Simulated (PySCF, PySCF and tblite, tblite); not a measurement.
# C₅H₁₂Ge: a scan of pseudorotation, part 4 of 4

PySCF and tblite. Atoms count from 0. Earlier steps stand in the parts before.

### 17 Couplings, coordinate held at 216.2: B3LYP/pcseg-1+pcJ-1

Job settings and geometry (Å):

```
{"job": {"kind": "j", "xc": "B3LYP", "basis": {"default": "pcseg-1", "H": "pcJ-1"}, "nuclei": ["H"], "every": 4, "pop": false}, "charge": 0, "multiplicity": 1}
C      2.137201    -0.310420     0.053806
C      0.748877    -0.059680    -0.525221
C     -0.221824    -1.216476    -0.166960
C     -1.626954    -0.742442     0.236514
Ge    -1.738039     1.130253    -0.376360
C      0.202955     1.303796    -0.090957
H      2.527172    -1.268366    -0.285341
H      2.098540    -0.318974     1.141937
H      2.828378     0.470267    -0.258454
H      0.839075    -0.034706    -1.617989
H     -0.293916    -1.881512    -1.028340
H      0.207556    -1.801760     0.649242
H     -1.726884    -0.746323     1.323278
H     -2.389552    -1.413957    -0.152200
H     -2.160633     1.298478    -1.810832
H     -2.619241     2.033606     0.445639
H      0.387561     1.458126     0.974659
H      0.705536     2.105836    -0.627174
```

Log:

```text
coarse grid: 62984 points
cycle   1  E = -2274.4776199535  dE = -2.118e-01  |g| = 5.128e-01  |ddm| = 3.626e+00
cycle   2  E = -2274.4118681075  dE =  6.575e-02  |g| = 7.011e-01  |ddm| = 1.261e+00
cycle   3  E = -2274.5482314836  dE = -1.364e-01  |g| = 6.273e-02  |ddm| = 7.830e-01
cycle   4  E = -2274.5491677261  dE = -9.362e-04  |g| = 2.460e-02  |ddm| = 9.563e-02
cycle   5  E = -2274.5493119981  dE = -1.443e-04  |g| = 5.740e-03  |ddm| = 2.787e-02
cycle   6  E = -2274.5493205162  dE = -8.518e-06  |g| = 9.784e-04  |ddm| = 6.845e-03
final grid: 133544 points
cycle   7  E = -2274.5492613193  dE = -1.194e-07  |g| = 9.931e-04  |ddm| = 4.032e-03
cycle   8  E = -2274.5492612413  dE =  7.800e-08  |g| = 1.144e-03  |ddm| = 2.703e-03
cycle   9  E = -2274.5492615917  dE = -3.504e-07  |g| = 1.440e-04  |ddm| = 1.359e-03
cycle  10  E = -2274.5492615974  dE = -5.719e-09  |g| = 1.083e-05  |ddm| = 1.854e-04
cycle  11  E = -2274.5492615974  dE = -1.000e-11  |g| = 5.223e-06  |ddm| = 1.758e-05
converged SCF energy = -2274.5492615974

Indirect spin-spin couplings (Hz)
  i      j    bonds     total        FC       PSO       DSO        SD
  6 H    7 H    2    -13.044   -12.681     2.056    -2.419         -
  6 H    8 H    2    -13.500   -13.099     2.107    -2.508         -
  6 H    9 H    3      4.020     3.857     0.250    -0.088         -
  6 H   11 H    4      0.454    -0.016    -0.687     1.157         -
  6 H   14 H    5     -0.262     0.286     0.527    -1.075         -
  6 H   15 H    5     -0.343     0.724     0.624    -1.691         -
  6 H   17 H    4     -0.608    -0.338     1.029    -1.299         -
  7 H    8 H    2    -13.112   -12.758     2.046    -2.400         -
  7 H    9 H    3     12.509    13.223     1.834    -2.547         -
  7 H   10 H    4     -0.463    -0.180     0.938    -1.220         -
  7 H   11 H    4      0.319    -0.350    -1.046     1.714         -
  7 H   12 H    5      0.281     0.005    -0.187     0.462         -
  7 H   14 H    5     -0.675     0.372     0.598    -1.645         -
  7 H   15 H    5     -0.944    -0.133     0.308    -1.119         -
  7 H   16 H    4      0.538    -0.365    -1.110     2.013         -
  7 H   17 H    4     -0.270    -0.243     0.612    -0.639         -
  8 H    9 H    3      3.973     3.768     0.206    -0.001         -
  8 H   10 H    4     -0.675    -0.347     1.028    -1.355         -
  8 H   11 H    4      0.442     0.790     1.085    -1.433         -
  8 H   12 H    5     -0.370    -0.099     0.723    -0.994         -
  8 H   13 H    5      0.261     0.685     0.919    -1.344         -
  8 H   14 H    5     -0.549     0.001     0.427    -0.977         -
  8 H   15 H    5     -0.949    -0.011     0.481    -1.420         -
  8 H   17 H    4      0.478    -0.115    -0.658     1.252         -
  9 H   10 H    3     12.980    12.201    -0.560     1.339         -
  9 H   11 H    3      7.246     7.711     1.439    -1.903         -
  9 H   12 H    4     -1.216    -0.653     1.192    -1.754         -
  9 H   13 H    4     -0.450    -0.224     0.655    -0.881         -
  9 H   14 H    4      0.416     0.032    -0.386     0.769         -
  9 H   15 H    4     -2.810    -0.169     0.598    -3.240         -
  9 H   16 H    3     14.172    14.691     1.706    -2.225         -
  9 H   17 H    3      7.671     6.958    -0.139     0.852         -
 10 H   11 H    2    -14.387   -14.425     1.703    -1.665         -
 10 H   12 H    3     10.302    10.733     1.555    -1.986         -
 10 H   13 H    3     12.214    11.520    -0.217     0.912         -
 10 H   14 H    4     -0.201    -0.040     0.056    -0.217         -
 10 H   15 H    4     -2.396    -0.215     0.721    -2.903         -
 10 H   16 H    4     -1.043    -0.560     1.231    -1.714         -
 11 H   12 H    3     15.019    14.281    -0.336     1.074         -
 11 H   13 H    3      1.312     1.401     0.929    -1.018         -
 11 H   14 H    4     -1.437    -0.108     0.862    -2.191         -
 11 H   15 H    4      0.207     1.665     0.635    -2.093         -
 11 H   17 H    4     -1.069    -0.608     1.206    -1.667         -
 12 H   13 H    2    -14.845   -15.500     2.022    -1.367         -
 12 H   14 H    3      6.406     9.592     0.861    -4.046         -
 12 H   15 H    3      1.891     2.257    -0.042    -0.324         -
 12 H   16 H    4      0.970     0.436    -0.456     0.989         -
 12 H   17 H    4     -1.090    -0.205     0.960    -1.844         -
 13 H   14 H    3      1.370     1.915     0.111    -0.656         -
 13 H   15 H    3     -1.630     0.023     0.492    -2.146         -
 13 H   16 H    4     -1.005    -0.174     0.962    -1.793         -
 14 H   15 H    2     14.340    17.925     0.530    -4.115         -
 14 H   16 H    3      5.774     8.962     0.863    -4.051         -
 14 H   17 H    3      0.399     0.978     0.120    -0.699         -
 15 H   16 H    3      0.990     1.526    -0.021    -0.515         -
 15 H   17 H    3     -1.828    -0.264     0.442    -2.006         -
 16 H   17 H    2    -13.766   -14.463     1.911    -1.214         -
```

Wall time 38 s (1 thread of Arm Neoverse V2, shared host); peak memory 1.1 GiB.

Key values: HOMO -7.54 eV, LUMO 0.85 eV; dipole 0.52 D.

### 18 Couplings, coordinate held at 288: B3LYP/pcseg-1+pcJ-1

Job settings and geometry (Å):

```
{"job": {"kind": "j", "xc": "B3LYP", "basis": {"default": "pcseg-1", "H": "pcJ-1"}, "nuclei": ["H"], "every": 4, "pop": false}, "charge": 0, "multiplicity": 1}
C      2.198645    -0.169954    -0.088708
C      0.729304    -0.044581    -0.473391
C     -0.122500    -1.146222     0.164220
C     -1.583295    -0.951038    -0.240676
Ge    -1.811431     1.016122    -0.148646
C      0.144669     1.308980    -0.060145
H      2.599423    -1.128764    -0.411604
H      2.316895    -0.096756     0.990980
H      2.785936     0.620397    -0.551849
H      0.642653    -0.142682    -1.562358
H      0.240748    -2.132046    -0.134405
H     -0.031744    -1.071769     1.251113
H     -2.251270    -1.517214     0.405797
H     -1.739540    -1.302420    -1.261505
H     -2.500453     1.619226    -1.345448
H     -2.565345     1.511607     1.056706
H      0.441336     1.540440     0.964326
H      0.518173     2.109485    -0.695816
```

Log:

```text
coarse grid: 62984 points
cycle   1  E = -2274.4853205814  dE = -1.997e-01  |g| = 5.125e-01  |ddm| = 3.627e+00
cycle   2  E = -2274.4223417647  dE =  6.298e-02  |g| = 6.935e-01  |ddm| = 1.249e+00
cycle   3  E = -2274.5557976226  dE = -1.335e-01  |g| = 6.144e-02  |ddm| = 7.731e-01
cycle   4  E = -2274.5566906831  dE = -8.931e-04  |g| = 2.549e-02  |ddm| = 9.475e-02
cycle   5  E = -2274.5568469825  dE = -1.563e-04  |g| = 5.194e-03  |ddm| = 2.814e-02
cycle   6  E = -2274.5568542651  dE = -7.283e-06  |g| = 8.843e-04  |ddm| = 6.067e-03
final grid: 133544 points
cycle   7  E = -2274.5568149328  dE = -3.549e-08  |g| = 1.016e-03  |ddm| = 3.311e-03
cycle   8  E = -2274.5568147961  dE =  1.367e-07  |g| = 1.253e-03  |ddm| = 2.565e-03
cycle   9  E = -2274.5568152097  dE = -4.136e-07  |g| = 1.345e-04  |ddm| = 1.362e-03
cycle  10  E = -2274.5568152147  dE = -5.057e-09  |g| = 9.407e-06  |ddm| = 1.763e-04
cycle  11  E = -2274.5568152148  dE = -2.592e-11  |g| = 4.577e-06  |ddm| = 1.502e-05
converged SCF energy = -2274.5568152148

Indirect spin-spin couplings (Hz)
  i      j    bonds     total        FC       PSO       DSO        SD
  6 H    7 H    2    -13.355   -12.992     2.056    -2.419         -
  6 H    8 H    2    -13.545   -13.149     2.126    -2.523         -
  6 H    9 H    3      3.685     3.495     0.207    -0.018         -
  6 H   10 H    4      0.430    -0.107    -0.921     1.457         -
  6 H   11 H    4     -0.207    -0.250     0.310    -0.267         -
  6 H   14 H    5     -0.193     0.592     0.558    -1.343         -
  6 H   15 H    5     -0.442     0.459     0.612    -1.514         -
  6 H   17 H    4     -0.585    -0.316     1.031    -1.300         -
  7 H    8 H    2    -13.484   -13.129     2.063    -2.419         -
  7 H    9 H    3     12.315    13.022     1.824    -2.531         -
  7 H   10 H    4     -0.216    -0.217     0.316    -0.315         -
  7 H   11 H    4      0.441    -0.269    -1.012     1.722         -
  7 H   12 H    5     -0.258    -0.074     0.589    -0.773         -
  7 H   14 H    5     -0.893     0.256     0.566    -1.715         -
  7 H   15 H    5     -0.650    -0.102     0.247    -0.795         -
  7 H   16 H    4      0.571    -0.296    -1.074     1.942         -
  7 H   17 H    4     -0.229    -0.211     0.592    -0.611         -
  8 H    9 H    3      3.787     3.610     0.248    -0.070         -
  8 H   10 H    4     -0.444    -0.092     1.031    -1.383         -
  8 H   11 H    4     -0.531    -0.225     1.030    -1.336         -
  8 H   13 H    5     -0.325    -0.095     0.688    -0.919         -
  8 H   14 H    5     -0.665    -0.021     0.390    -1.034         -
  8 H   15 H    5     -0.856     0.031     0.512    -1.399         -
  8 H   17 H    4      0.430    -0.159    -0.657     1.246         -
  9 H   10 H    3      4.296     3.972     0.149     0.174         -
  9 H   11 H    3     12.299    12.915     1.761    -2.377         -
  9 H   12 H    4     -0.587    -0.178     1.086    -1.496         -
  9 H   13 H    4      0.657    -0.230    -0.818     1.705         -
  9 H   14 H    4     -0.523    -0.123    -0.141    -0.259         -
  9 H   15 H    4     -2.736    -0.111     0.668    -3.293         -
  9 H   16 H    3     12.904    13.444     1.721    -2.261         -
  9 H   17 H    3      6.980     6.321    -0.042     0.700         -
 10 H   11 H    2    -12.613   -12.693     1.703    -1.623         -
 10 H   12 H    3      1.288     1.173     0.599    -0.484         -
 10 H   13 H    3      8.145     7.657     0.048     0.441         -
 10 H   14 H    4      1.241     2.596     0.738    -2.092         -
 10 H   15 H    4     -1.173     0.155     0.814    -2.142         -
 10 H   16 H    4     -0.655    -0.329     1.077    -1.403         -
 10 H   17 H    4      1.411     1.892     1.262    -1.742         -
 11 H   12 H    3      7.579     6.973     0.022     0.583         -
 11 H   13 H    3     14.133    14.676     1.748    -2.291         -
 11 H   14 H    4     -2.719    -0.114     0.691    -3.296         -
 11 H   15 H    4     -0.540    -0.128    -0.102    -0.309         -
 11 H   16 H    4      0.631    -0.250    -0.798     1.679         -
 11 H   17 H    4     -0.573    -0.143     1.130    -1.560         -
 12 H   13 H    2    -14.164   -14.762     2.045    -1.447         -
 12 H   14 H    3     -0.042     1.976     0.615    -2.633         -
 12 H   15 H    3      2.175     2.478     0.017    -0.320         -
 12 H   16 H    4     -0.470     0.159     0.620    -1.248         -
 12 H   17 H    4     -1.622    -0.420     1.075    -2.277         -
 13 H   14 H    3      3.859     3.995    -0.096    -0.039         -
 13 H   15 H    3      3.737     6.563     0.783    -3.608         -
 13 H   16 H    4     -1.295    -0.345     1.051    -2.000         -
 13 H   17 H    4     -0.522     0.117     0.643    -1.282         -
 14 H   15 H    2     12.311    15.744     0.520    -3.953         -
 14 H   16 H    3      3.715     6.560     0.752    -3.597         -
 14 H   17 H    3      1.911     2.239    -0.001    -0.327         -
 15 H   16 H    3      4.100     4.201    -0.146     0.045         -
 15 H   17 H    3      0.084     2.083     0.592    -2.592         -
 16 H   17 H    2    -14.052   -14.728     1.918    -1.242         -
```

It took 38 s on 1 thread of Arm Neoverse V2, shared host; peak memory 1.1 GiB.

In short: HOMO -7.60 eV, LUMO 0.90 eV; dipole 0.65 D.

### 19 The scan in numbers

Job settings and geometry (Å):

```
{"job": {"smiles": "CC1C[CH2][GeH2][CH2]1", "charge": 0, "mult": 1, "motion": "pseudorotation", "what": "5-membered ring", "atoms": [1, 2, 3, 4, 5], "ring": [1, 2, 3, 4, 5], "study": "scan", "drives": [{"terms": [["phase", [1, 2, 3, 4, 5], 1]], "values": [0, 18, 36, 54, 72, 90, 108, 126, 144, 162, 180, 198, 216, 234, 252, 270, 288, 306, 324, 342], "periodic": true}], "seed": 668, "jobs": [{"kind": "nmr", "xc": "CAM-B3LYP", "basis": "pcSseg-1", "solvent": "chloroform", "every": 2}, {"kind": "j", "xc": "B3LYP", "basis": {"default": "pcseg-1", "H": "pcJ-1"}, "nuclei": ["H"], "every": 4}], "xc": "CAM-B3LYP", "basis": "pcSseg-1", "kind": "scan"}, "charge": 0, "multiplicity": 1}
C      2.196381    -0.170224    -0.087166
C      0.727491    -0.047085    -0.473216
C     -0.123669    -1.148214     0.165836
C     -1.584541    -0.952349    -0.237702
Ge    -1.812160     1.015322    -0.147877
C      0.144102     1.306794    -0.059089
H      2.600030    -1.128179    -0.409575
H      2.311986    -0.094722     0.992734
H      2.781017     0.621962    -0.550446
H      0.640644    -0.145098    -1.561991
H      0.238660    -2.134371    -0.132581
H     -0.031210    -1.072113     1.252370
H     -2.253567    -1.520060     0.406121
H     -1.740227    -1.301010    -1.259610
H     -2.497200     1.614889    -1.347886
H     -2.565995     1.516555     1.055913
H      0.442393     1.536281     0.965478
H      0.517106     2.107939    -0.694577
```

Log:

```text
coordinate    xTB      DFT (kcal/mol)
   359.80    4.709    5.191
    18.00    4.973        -
    36.20    4.725    5.473
    54.40    3.896        -
    72.60    2.383    2.933
    90.40    0.672        -
   107.90    0.143    0.566
   125.50    1.254        -
   143.50    2.868    3.070
   161.70    4.137        -
   179.80    4.895    5.228
   198.00    5.118        -
   216.20    4.790    4.792
   234.40    3.878        -
   252.50    2.380    2.060
   270.50    0.735        -
   288.00    0.000    0.000
   305.50    0.776        -
   323.50    2.446    2.417
   341.60    3.901        -
```

Shieldings (ppm) of atoms that vary much, hydrogens weighed ten times:

```csv
coordinate (°),DFT energy (kcal/mol),Ge4,C3,H10,H11,H9
359.8,5.19,1451,170.1,29.39,30.73,29.52
36.2,5.47,1447,175.7,29.47,30.48,29.41
72.6,2.93,1441,180.9,29.95,30.12,29.41
107.9,0.57,1448,178.4,30.42,29.93,29.42
143.5,3.07,1435,176.1,30.14,30.01,29.45
179.8,5.23,1429,173.4,29.81,30.17,29.60
216.2,4.79,1434,174.1,29.70,30.38,29.79
252.5,2.06,1434,176.9,29.74,30.71,30.16
288.0,0.00,1439,172.5,29.82,30.96,30.42
323.5,2.42,1435,170.2,29.66,30.82,29.99
```

Couplings (Hz) that vary most:

```csv
coordinate (°),H10–H12,H11–H13,H9–H16,H9–H11,H9–H10,H10–H13
359.8,1.3,15.7,1.0,7.2,10.2,9.6
72.6,7.0,2.4,1.8,0.8,7.9,15.3
143.5,16.3,1.9,2.1,0.9,8.8,6.7
216.2,10.3,1.3,14.2,7.2,13.0,12.2
288.0,1.3,14.1,12.9,12.3,4.3,8.1
```

### 20 Results

The summary covers parts 1 to 4.

| quantity | value |
| --- | --- |
| energy range along the scan | DFT 5.47, xTB 5.12 kcal/mol |
| range of σ(Ge4) | 1429 to 1451 ppm |

**Reading.** The coupling H10–H12 swings from 1.3 to 16.3 Hz along the coordinate. The DFT energy changes by 5.47 kcal/mol over the points computed, against kT of 0.59 kcal/mol at 298 K.
